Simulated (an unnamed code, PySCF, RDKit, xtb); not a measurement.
# CH3FGeO: from the formula to a structure, part 2 of 2

Only the formula CH3FGeO is given. Aim: find the structure of lowest free energy at 298.15 K, then its properties.

xtb, the unnamed code and PySCF; isolated molecules. Earlier steps stand in the parts before.

### Step 11. Free energies and the winner

Energies in kcal/mol from c455a; G adds the thermal terms to the CCSD(T)/def2-TZVP energy. The columns left of the relaxed level are at the tight-binding geometries.

```tsv
label	SMILES	spin	GFN2-xTB	HF/STO-3G	r2SCAN-D4/def2-SVP	PBE0-D3(BJ)/pcseg-1	HF/def2-TZVP	MP2/def2-TZVP	CCSD(T)/def2-TZVP	G	share at equilibrium	T1
c455a	C[O][Ge][F]	singlet	0.0	0.0	0.0	0.0	0.0	0.0	0.0	0.0	100.0 %	0.016
c145a	[CH3][Ge](=[O])[F]	singlet	46.2	24.8	20.7	25.0	28.9	11.8	16.6	14.5	< 0.1 %	0.018
c395a	O[CH2][Ge][F]	singlet	39.2	28.3	27.5	28.3	35.2	32.0	31.3	31.0	< 0.1 %	0.015
```

Lowest found: c455a, `C[O][Ge][F]`, a singlet of point group Cs. Bond lengths: F2–Ge3 1.801 Å, C1–O4 1.417 Å, Ge3–O4 1.795 Å, C1–H5 1.097 Å, C1–H6 1.096 Å, C1–H7 1.097 Å. Angles: F2–Ge3–O4 98.0°, C1–O4–Ge3 127.5°, O4–C1–H5 108.7°, O4–C1–H6 111.8°, O4–C1–H7 108.7°, H5–C1–H6 109.5°, H5–C1–H7 108.5°, H6–C1–H7 109.5°.

```xyz
7

C     0.2814   -0.2447   -1.4430
F     0.9656   -2.3758    0.5285
Ge    0.0040   -1.0673    1.3083
O    -0.2058   -0.0172   -0.1323
H    -0.5689   -0.2705   -2.1355
H     0.8390   -1.1860   -1.5132
H     0.9348    0.5897   -1.7258
```

### Step 12. Density, orbitals and dipole (PBE0/def2-TZVPD)

input.yaml reads:

```yaml
crystal:
  periodic: [false, false, false]
  atoms:
    - {symbol: C, position_ang: [0.281371, -0.244716, -1.443032]}
    - {symbol: F, position_ang: [0.965568, -2.375794, 0.528493]}
    - {symbol: Ge, position_ang: [0.004037, -1.067288, 1.308284]}
    - {symbol: O, position_ang: [-0.205834, -0.017182, -0.132270]}
    - {symbol: H, position_ang: [-0.568950, -0.270489, -2.135456]}
    - {symbol: H, position_ang: [0.838973, -1.186021, -1.513248]}
    - {symbol: H, position_ang: [0.934786, 0.589688, -1.725847]}
basis:
  gaussian:
    orbitals: def2-TZVPD
hamiltonian:
  xc: {name: PBE0}
output: {forces: true, orbitals: {seedname: orbitals}}
```

Run with:

```sh
$ dft run input.yaml --threads 2 --pin off --max-ram 4350MiB --events-out events.jsonl --progress --plain --runs-dir runs
```

What it wrote (excerpt; [...] marks lines left out):

```text
Warning: RAYON_NUM_THREADS=2 ignored (pool sized by the plan → 2); use --threads N
Functional definition: PBE0
  name "PBE0"
[...]
1134 factors; their error is unknown
[...]
mean field -62358.81897126 eV, -2291.6443288683 hartree, gradient 3.2e-5 eV, S^2 0.000000; 0 other end points of the search recorded, 0 dependent functions left out
[...]
reference -62358.81900886 eV, -2291.6443302498 hartree; 29, 29 occupied and 169, 169 virtual orbitals, 1134 factors
Total energy: -62358.81900886 eV, -2291.6443302498 hartree
Atom 0 at     0.281371    -0.244716    -1.443032 Å, force    -0.013898     0.010971     0.028200 eV/Å
Atom 1 at     0.965568    -2.375794     0.528493 Å, force    -0.366609     0.470522     0.357486 eV/Å
Atom 2 at     0.004037    -1.067288     1.308284 Å, force     0.307993    -0.078248    -0.968966 eV/Å
Atom 3 at    -0.205834    -0.017182    -0.132270 Å, force     0.088475    -0.416612     0.553112 eV/Å
Atom 4 at    -0.568950    -0.270489    -2.135456 Å, force     0.112300    -0.010647     0.054458 eV/Å
Atom 5 at     0.838973    -1.186021    -1.513248 Å, force    -0.067817     0.133460    -0.031447 eV/Å
Atom 6 at     0.934786     0.589688    -1.725847 Å, force    -0.060445    -0.109446     0.007158 eV/Å
Dipole moment:    -0.108312     0.160030     0.061719 e Å
```

It took 4.8 s on 2 threads of Arm Neoverse V2, shared host.

### Step 13. Frequencies after a tight-binding relaxation (GFN2-xTB)

start.xyz reads:

```xyz
7
c455a
C      0.281371    -0.244716    -1.443032
F      0.965568    -2.375794     0.528493
Ge     0.004037    -1.067288     1.308284
O     -0.205834    -0.017182    -0.132270
H     -0.568950    -0.270489    -2.135456
H      0.838973    -1.186021    -1.513248
H      0.934786     0.589688    -1.725847
```

Run with:

```sh
$ xtb start.xyz --gfn 2 --ohess tight
```

What it wrote (excerpt; [...] marks lines left out):

```text
* xtb version 6.7.1
[...]
          :  # basis functions                  25          :
[...]
          :  # electrons                        24          :
[...]
          :  Hamiltonian                  GFN2-xTB          :
[...]
          :  net charge                          0          :
          :  unpaired electrons                  0          :
[...]
   *** convergence criteria satisfied after 13 iterations ***
[...]
   *** GEOMETRY OPTIMIZATION CONVERGED AFTER 11 ITERATIONS ***
[...]
   *** convergence criteria satisfied after 3 iterations ***
[...]
         ::                     SUMMARY                     ::
         :::::::::::::::::::::::::::::::::::::::::::::::::::::
         :: total energy             -14.513191568434 Eh    ::
         :: gradient norm              0.000051524550 Eh/a0 ::
         :: HOMO-LUMO gap              4.881564106016 eV    ::
         ::.................................................::
         :: SCC energy               -14.576515971451 Eh    ::
         :: -> isotropic ES            0.012938589130 Eh    ::
         :: -> anisotropic ES          0.002449127938 Eh    ::
         :: -> anisotropic XC          0.001194738684 Eh    ::
         :: -> dispersion             -0.003133121925 Eh    ::
         :: repulsion energy           0.063324403017 Eh    ::
         :: add. restraining           0.000000000000 Eh    ::
         :: total charge              -0.000000000000 e     ::
         :::::::::::::::::::::::::::::::::::::::::::::::::::::
[...]
        12        2.0000           -0.4292582             -11.6807 (HOMO)
        13                         -0.2498639              -6.7991 (LUMO)
[...]
     #   Z          covCN         q      C6AA      α(0)
     1   6          3.631     0.040    20.301     6.487
     2   9          0.706    -0.331    12.687     4.206
     3  32          1.495     0.480   248.961    33.140
     4   8          1.631    -0.355    20.001     6.037
     5   1          0.924     0.053     2.284     2.364
     6   1          0.924     0.060     2.202     2.320
     7   1          0.924     0.053     2.284     2.364
[...]
          | TOTAL ENERGY              -14.513191568434 Eh   |
          | TOTAL ENTHALPY            -14.465120889145 Eh   |
          | TOTAL FREE ENERGY         -14.502995428733 Eh   |
          | GRADIENT NORM               0.000051509772 Eh/α |
[...]
```

### Step 14. Electronic excitations (TD-B3LYP/def2-SVPD)

An in-house driver calls PySCF's response routines at TD-B3LYP/def2-SVPD; it has no typed input.

What it wrote:

```text
coarse grid: 30496 points
cycle   1  E = -2291.4992865291  dE = -4.189e-01  |g| = 9.799e-01  |ddm| = 3.198e+00
cycle   2  E = -2290.4759655915  dE =  1.023e+00  |g| = 2.394e+00  |ddm| = 2.703e+00
cycle   3  E = -2291.6584327305  dE = -1.182e+00  |g| = 3.097e-01  |ddm| = 2.001e+00
cycle   4  E = -2291.6721593620  dE = -1.373e-02  |g| = 1.786e-01  |ddm| = 3.792e-01
cycle   5  E = -2291.6776114452  dE = -5.452e-03  |g| = 4.007e-02  |ddm| = 1.470e-01
cycle   6  E = -2291.6778555704  dE = -2.441e-04  |g| = 7.742e-03  |ddm| = 3.146e-02
cycle   7  E = -2291.6778673655  dE = -1.180e-05  |g| = 1.202e-03  |ddm| = 1.186e-02
cycle   8  E = -2291.6778676701  dE = -3.046e-07  |g| = 1.428e-04  |ddm| = 1.374e-03
final grid: 63176 points
cycle   9  E = -2291.6778232316  dE = -9.558e-08  |g| = 3.063e-04  |ddm| = 3.722e-03
cycle  10  E = -2291.6778231635  dE =  6.810e-08  |g| = 6.753e-04  |ddm| = 7.805e-04
cycle  11  E = -2291.6778232500  dE = -8.655e-08  |g| = 3.225e-05  |ddm| = 5.050e-04
cycle  12  E = -2291.6778232502  dE = -1.432e-10  |g| = 1.947e-05  |ddm| = 4.261e-05
converged SCF energy = -2291.6778232502

Static polarisability (au): isotropic 48.440, principal 39.985 45.074 60.261

Singlet excitations
state   eV       nm        f      main configurations
  1   4.8075    257.9   0.02056   H->L 0.85, H-2->L 0.14
  2   5.4051    229.4   0.07467   H-1->L 0.96
  3   5.8420    212.2   0.07458   H-2->L 0.84, H->L 0.13
  4   7.0255    176.5   0.00125   H-3->L 0.75, H-1->L+1 0.24
  5   7.0389    176.1   0.00673   H-1->L+1 0.75, H-3->L 0.24
  6   7.1351    173.8   0.08762   H->L+1 0.88, H-2->L+1 0.08
  7   7.5939    163.3   0.00083   H-4->L 0.60, H-2->L+1 0.27, H->L+2 0.11
  8   7.6578    161.9   0.00595   H-1->L+2 0.98

Triplet excitations (Tamm-Dancoff, eV): 3.7622 4.2942 5.0283
```

The roots found:

```tsv
excited state	energy (eV)	strength
1	4.808	0.0206
2	5.405	0.0747
3	5.842	0.0746
4	7.026	0.0013
5	7.039	0.0067
6	7.135	0.0876
7	7.594	0.0008
8	7.658	0.0060
```

### Step 15. NMR shieldings (GIAO PBE0/pcSseg-1)

An in-house driver calls PySCF's response routines at GIAO PBE0/pcSseg-1; it has no typed input.

What it wrote:

```text
coarse grid: 30496 points
cycle   1  E = -2291.1183819061  dE = -4.798e-01  |g| = 1.222e+00  |ddm| = 2.304e+00
cycle   2  E = -2290.3885214859  dE =  7.299e-01  |g| = 2.260e+00  |ddm| = 1.919e+00
cycle   3  E = -2291.2816842142  dE = -8.932e-01  |g| = 3.785e-01  |ddm| = 1.497e+00
cycle   4  E = -2291.3053068811  dE = -2.362e-02  |g| = 1.633e-01  |ddm| = 3.048e-01
cycle   5  E = -2291.3090106529  dE = -3.704e-03  |g| = 5.918e-02  |ddm| = 1.126e-01
cycle   6  E = -2291.3095179577  dE = -5.073e-04  |g| = 9.151e-03  |ddm| = 3.220e-02
cycle   7  E = -2291.3095299500  dE = -1.199e-05  |g| = 1.504e-03  |ddm| = 8.643e-03
cycle   8  E = -2291.3095303061  dE = -3.560e-07  |g| = 5.671e-04  |ddm| = 1.206e-03
final grid: 63176 points
cycle   9  E = -2291.3095185784  dE = -4.610e-08  |g| = 6.040e-04  |ddm| = 9.984e-04
cycle  10  E = -2291.3095185541  dE =  2.431e-08  |g| = 6.839e-04  |ddm| = 8.092e-04
cycle  11  E = -2291.3095186626  dE = -1.085e-07  |g| = 6.803e-05  |ddm| = 4.451e-04
cycle  12  E = -2291.3095186633  dE = -7.026e-10  |g| = 1.266e-05  |ddm| = 4.084e-05
converged SCF energy = -2291.3095186633

GIAO shielding tensors (ppm)
atom      isotropic    diamagn.    paramagn.     s11        s22        s33       span
  0 C      131.052     242.849    -111.798     93.959    119.727    179.470     85.512
  1 F      142.603     479.372    -336.769   -174.850    286.036    316.622    491.471
  2 Ge    1275.489    2754.800   -1479.311    813.140   1328.337   1684.989    871.849
  3 O       95.106     402.021    -306.915   -246.597    260.389    271.525    518.122
  4 H       27.735      28.216      -0.480     23.454     25.528     34.223     10.769
  5 H       26.088      28.776      -2.689     21.584     25.842     30.838      9.254
  6 H       27.735      28.562      -0.827     23.454     25.527     34.224     10.770
```

Isotropic shieldings, averaged over atoms that the bond graph makes equivalent (absolute, not shifts):

```tsv
atoms	shielding (ppm)
C1	131.1
F2	142.6
Ge3	1275.5
O4	95.1
H5, H6, H7	27.19
```

### Step 16. The cation at the same geometry (PBE0/def2-TZVPD)

input.yaml reads:

```yaml
crystal:
  periodic: [false, false, false]
  atoms:
    - symbol: C
      position_ang: [0.281371, -0.244716, -1.443032]
    - symbol: F
      position_ang: [0.965568, -2.375794, 0.528493]
    - symbol: Ge
      position_ang: [0.004037, -1.067288, 1.308284]
    - symbol: O
      position_ang: [-0.205834, -0.017182, -0.132270]
    - symbol: H
      position_ang: [-0.568950, -0.270489, -2.135456]
    - symbol: H
      position_ang: [0.838973, -1.186021, -1.513248]
    - symbol: H
      position_ang: [0.934786, 0.589688, -1.725847]
basis:
  gaussian:
    orbitals: def2-TZVPD
hamiltonian:
  xc: pbe0
total_charge: 1
magnetization:
  spin_polarized: true
  initial_magnetization: 1
```

Run with:

```sh
$ dft run input.yaml --threads 2 --pin off --max-ram 4350MiB --events-out events.jsonl --progress --plain --runs-dir runs
```

What it wrote:

```text
Warning: RAYON_NUM_THREADS=2 ignored (pool sized by the plan → 2); use --threads N
Functional definition: PBE0
  name "PBE0"
  parameter a = 0.25
  parameter kappa = 0.804
  parameter beta = 0.06672455060314922
  exchange = (1 - a)*pbe_x(kappa = kappa, mu = beta*pi^2/3) + a*exact_x
  correlation = pbe_c(beta = beta)
1134 factors; their error is unknown
mean field evaluation 1: about -62326.2677 eV, gradient 7.6e1 eV
mean field evaluation 2: about -62166.8555 eV, gradient 1.8e2 eV
mean field evaluation 4: about -62342.1503 eV, gradient 4.1e1 eV
mean field evaluation 8: about -62348.1063 eV, gradient 7.1e-1 eV
mean field evaluation 16: about -62348.3470 eV, gradient 7.6e-3 eV
mean field evaluation 32: about -62348.3470 eV, gradient 5.5e-5 eV
mean field -62348.34698141 eV, -2291.2594903392 hartree, gradient 8.0e-6 eV, S^2 0.760057; 4 other end points of the search recorded, 0 dependent functions left out
reference -62348.34701628 eV, -2291.2594916209 hartree; 29, 28 occupied and 169, 170 virtual orbitals, 1134 factors
Total energy: -62348.34701628 eV, -2291.2594916209 hartree
```

It took 20 s on 2 threads of Arm Neoverse V2, shared host; peak memory 0.91 GiB.

Difference from the parent: 10.47 eV.

### Step 17. The anion at the same geometry (PBE0/def2-TZVPD)

input.yaml reads:

```yaml
crystal:
  periodic: [false, false, false]
  atoms:
    - {symbol: C, position_ang: [0.281371, -0.244716, -1.443032]}
    - {symbol: F, position_ang: [0.965568, -2.375794, 0.528493]}
    - {symbol: Ge, position_ang: [0.004037, -1.067288, 1.308284]}
    - {symbol: O, position_ang: [-0.205834, -0.017182, -0.132270]}
    - {symbol: H, position_ang: [-0.568950, -0.270489, -2.135456]}
    - {symbol: H, position_ang: [0.838973, -1.186021, -1.513248]}
    - {symbol: H, position_ang: [0.934786, 0.589688, -1.725847]}
basis:
  gaussian:
    orbitals: def2-TZVPD
total_charge: -1
magnetization:
  spin_polarized: true
  initial_magnetization: 1
hamiltonian:
  xc: pbe0
scf:
  lower_state_search: off
```

Run with:

```sh
$ dft run input.yaml --threads 2 --pin off --max-ram 4350MiB --events-out events.jsonl --progress --plain --runs-dir runs
```

What it wrote (excerpt; [...] marks lines left out):

```text
Warning: RAYON_NUM_THREADS=2 ignored (pool sized by the plan → 2); use --threads N
Functional definition: PBE0
  name "PBE0"
[...]
1134 factors; their error is unknown
[...]
mean field -62359.06276411 eV, -2291.6532880903 hartree, gradient 7.5e-6 eV, S^2 0.755668; 0 other end points of the search recorded, 0 dependent functions left out
reference -62359.06279818 eV, -2291.6532893421 hartree; 30, 29 occupied and 168, 169 virtual orbitals, 1134 factors
Total energy: -62359.06279818 eV, -2291.6532893421 hartree
Checks for a lower state left out: stability, starts, cluster_reference, orbital_swaps, neighbouring_geometries, increment
```

Wall time 4.2 s (2 threads of Arm Neoverse V2, shared host); peak memory 0.57 GiB.

Parent less the species with the added electron: 0.24 eV.

### Step 18. The triplet at the same geometry (PBE0/def2-TZVPD)

Changes to input.yaml since step 17:

```diff
@@ -13,9 +13,6 @@
     orbitals: def2-TZVPD
-total_charge: -1
+hamiltonian:
+  xc: {name: PBE0}
 magnetization:
   spin_polarized: true
-  initial_magnetization: 1
-hamiltonian:
-  xc: pbe0
-scf:
-  lower_state_search: off
+  initial_magnetization: 2
```

Run with:

```sh
$ dft run input.yaml --threads 2 --pin off --max-ram 4350MiB --events-out events.jsonl --progress --plain --runs-dir runs
```

What it wrote:

```text
Warning: RAYON_NUM_THREADS=2 ignored (pool sized by the plan → 2); use --threads N
Functional definition: PBE0
  name "PBE0"
  parameter a = 0.25
  parameter kappa = 0.804
  parameter beta = 0.06672455060314922
  exchange = (1 - a)*pbe_x(kappa = kappa, mu = beta*pi^2/3) + a*exact_x
  correlation = pbe_c(beta = beta)
1134 factors; their error is unknown
mean field evaluation 1: about -62347.6338 eV, gradient 4.4e1 eV
mean field evaluation 2: about -62310.8548 eV, gradient 1.0e2 eV
mean field evaluation 4: about -62354.6357 eV, gradient 1.0e1 eV
mean field evaluation 8: about -62354.9538 eV, gradient 2.6e-1 eV
mean field evaluation 16: about -62355.1889 eV, gradient 1.7e-3 eV
mean field evaluation 32: about -62355.1385 eV, gradient 3.0e0 eV
mean field -62355.18890007 eV, -2291.5109262125 hartree, gradient 1.3e-5 eV, S^2 2.004328; 2 other end points of the search recorded, 0 dependent functions left out
reference -62355.18893794 eV, -2291.5109276043 hartree; 30, 28 occupied and 168, 170 virtual orbitals, 1134 factors
Total energy: -62355.18893794 eV, -2291.5109276043 hartree
```

Run time: 9 s. Hardware: 2 threads of Arm Neoverse V2, shared host; peak memory 0.63 GiB.

It lies 3.63 eV above the singlet.

### Step 19. Stability of the closed-shell solution (PBE0/def2-SVP)

job.py reads:

```python
from pyscf import gto, dft

molecule = gto.M(
    atom=[
    ('C', (0.281371, -0.244716, -1.443032)),
    ('F', (0.965568, -2.375794, 0.528493)),
    ('Ge', (0.004037, -1.067288, 1.308284)),
    ('O', (-0.205834, -0.017182, -0.132270)),
    ('H', (-0.568950, -0.270489, -2.135456)),
    ('H', (0.838973, -1.186021, -1.513248)),
    ('H', (0.934786, 0.589688, -1.725847)),
],
    basis='def2-svp',
    spin=0,
    max_memory=3100,
    verbose=3,
)

ks = dft.RKS(molecule, xc='pbe0')
ks = ks.density_fit(auxbasis='def2-universal-jkfit')
ks.grids.level = 3
ks.max_cycle = 100
ks.kernel()
if not ks.converged:
    ks = ks.newton().run(ks.mo_coeff, ks.mo_occ)

e_tot = ks.e_tot
print('E(%s) = %.9f' % ('PBE0', e_tot))
mo_i, mo_e, stable_i, stable_e = ks.stability(internal=True, external=True, return_status=True)
print('stable: internal', stable_i, 'external', stable_e)
```

Run with:

```sh
$ OMP_NUM_THREADS=2 python job.py
```

What it wrote:

```text
converged SCF energy = -2291.11687768507
E(PBE0) = -2291.116877685
<class 'pyscf.df.df_jk.DFRKS'> wavefunction is stable in the internal stability analysis
<class 'pyscf.df.df_jk.DFRKS'> wavefunction is stable in the real -> complex stability analysis
<class 'pyscf.df.df_jk.DFRKS'> wavefunction is stable in the RHF/RKS -> UHF/UKS stability analysis
stable: internal True external True
```

### Step 20. Results

The summary covers parts 1 to 2.

| quantity | value |
| --- | --- |
| lowest structure found | C[O][Ge][F], singlet, Cs |
| next finalist | [CH3][Ge](=[O])[F], singlet, 14.5 kcal/mol higher in G |
| share at equilibrium, among the finalists | 100.0 % |
| funnel | 64 starts, 48 minima at GFN2-xTB, 8 screening runs, 3 relaxed, 3 ranked |
| harmonic wavenumbers, lowest and highest (PBE0-D3(BJ)/pcseg-1) | 107 and 3161 cm⁻¹ |
| rotational constants, same geometry | 0.28, 0.1264, 0.08854 cm⁻¹ |
| dipole moment (PBE0/def2-TZVPD) | 0.97 D |
| HOMO energy (PBE0/def2-TZVPD) | -8.30 eV |
| LUMO energy (PBE0/def2-TZVPD) | -2.13 eV |
| HOMO–LUMO gap (PBE0/def2-TZVPD) | 6.16 eV |
| lowest excitation (TD-B3LYP/def2-SVPD) | 4.81 eV (f = 0.021) |
| strongest of the states computed, same level | 7.14 eV (f = 0.088) |
| lowest triplet excitation, same level, Tamm-Dancoff | 3.76 eV |
| vertical ionisation energy | 10.47 eV |
| vertical electron affinity | 0.24 eV |
| vertical triplet less singlet | +3.63 eV |

What this shows: The search ends on `C[O][Ge][F]`. Among the finalists first place is clear (14.5 kcal/mol); structures outside the list aren't covered. GFN2-xTB, HF/STO-3G, r2SCAN-D4/def2-SVP, PBE0-D3(BJ)/pcseg-1, HF/def2-TZVP and MP2/def2-TZVP already put its bonding pattern lowest among the structures in one piece. The search is not exhaustive (a finite list of starts, one conformer a finalist), so a lower isomer can't be ruled out. Patterns outside the rules of the enumeration were met only by chance. The lowest isomer need not be the one that is made and kept in a bottle, which depends on barriers.
